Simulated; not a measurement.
# Ta2CS2: the cost of one run

Program: an electronic-structure code. Level of theory: DFT PBE+D3(BJ), scalar-relativistic, plane waves, PAW. These are calculated values, not measurements.

### 1 The starting structure

The structure is trigonal, space group P-3m1 (No. 164). Conventional cell: a = 3.288 Å, b = 3.288 Å, c = 22.572 Å, α = 90.00°, β = 90.00°, γ = 120.00°. S (site symmetry 3m) has 3 Ta at 2.48 Å as nearest neighbours. Ta (site symmetry 3m) is surrounded by 3 C at 2.24 Å and 3 S at 2.48 Å. C (site symmetry -3m) has 6 Ta at 2.24 Å as nearest neighbours.

As a file:

```xyz
5
Lattice="3.2878 0.0000 0.0000 -1.6439 2.8474 0.0000 0.0000 0.0000 22.5718" Properties=species:S:1:pos:R:3 pbc="T T T"
S     0.0000    0.0000    8.5000
Ta    0.0000    1.8982   10.1024
C     1.6439    0.9491   11.2859
Ta    0.0000    0.0000   12.4695
S     0.0000    1.8982   14.0718
```

Free-standing sheet.

### 2 Relaxing the sheet and its cell in the plane

The input, input.yaml:

```yaml
crystal:
  lattice:
    - [3.28784282, 0.0, 0.0]
    - [-1.64392141, 2.84735541, 0.0]
    - [0.0, 0.0, 22.5718200224]
  atoms:
    - { symbol: S, position: [0.0, 0.0, 0.3765757476] }
    - { symbol: Ta, position: [0.33333333, 0.66666667, 0.4475652321] }
    - { symbol: C, position: [0.66666667, 0.33333333, 0.5] }
    - { symbol: Ta, position: [0.0, 0.0, 0.5524347679] }
    - { symbol: S, position: [0.33333333, 0.66666667, 0.6234242524] }
basis:
  ecutwfc: 420
  fft_grid_basis: typed
kpoints:
  mp_grid: { grid: [12, 12, 1] }
hamiltonian:
  xc: pbe
  dispersion: d3bj
scf:
  occupations: { method: gaussian, width: 0.05 }
output:
  forces: true
  eigenvalues: true
  stress: true
efield:
  axis: 3
  dipole_correction: true
  ramp_width: 0.04
relax:
  adjacent_minimum: "off"
  f_tol: 0.02
  max_steps: 60
  cell: { fix: [c, alpha, beta], stress_tol: 0.05 }
```

Started as:

```
dft run input.yaml --threads 1 --pin off --max-ram 2211MiB --backend cpu --events-out ev --progress --plain --runs-dir out
```

**Question.** How long does this run take on 1 thread of Intel Xeon Platinum 8488C (Sapphire Rapids), shared host, and how much memory does it need?

About 45 s, with a peak of 0.51 GiB.
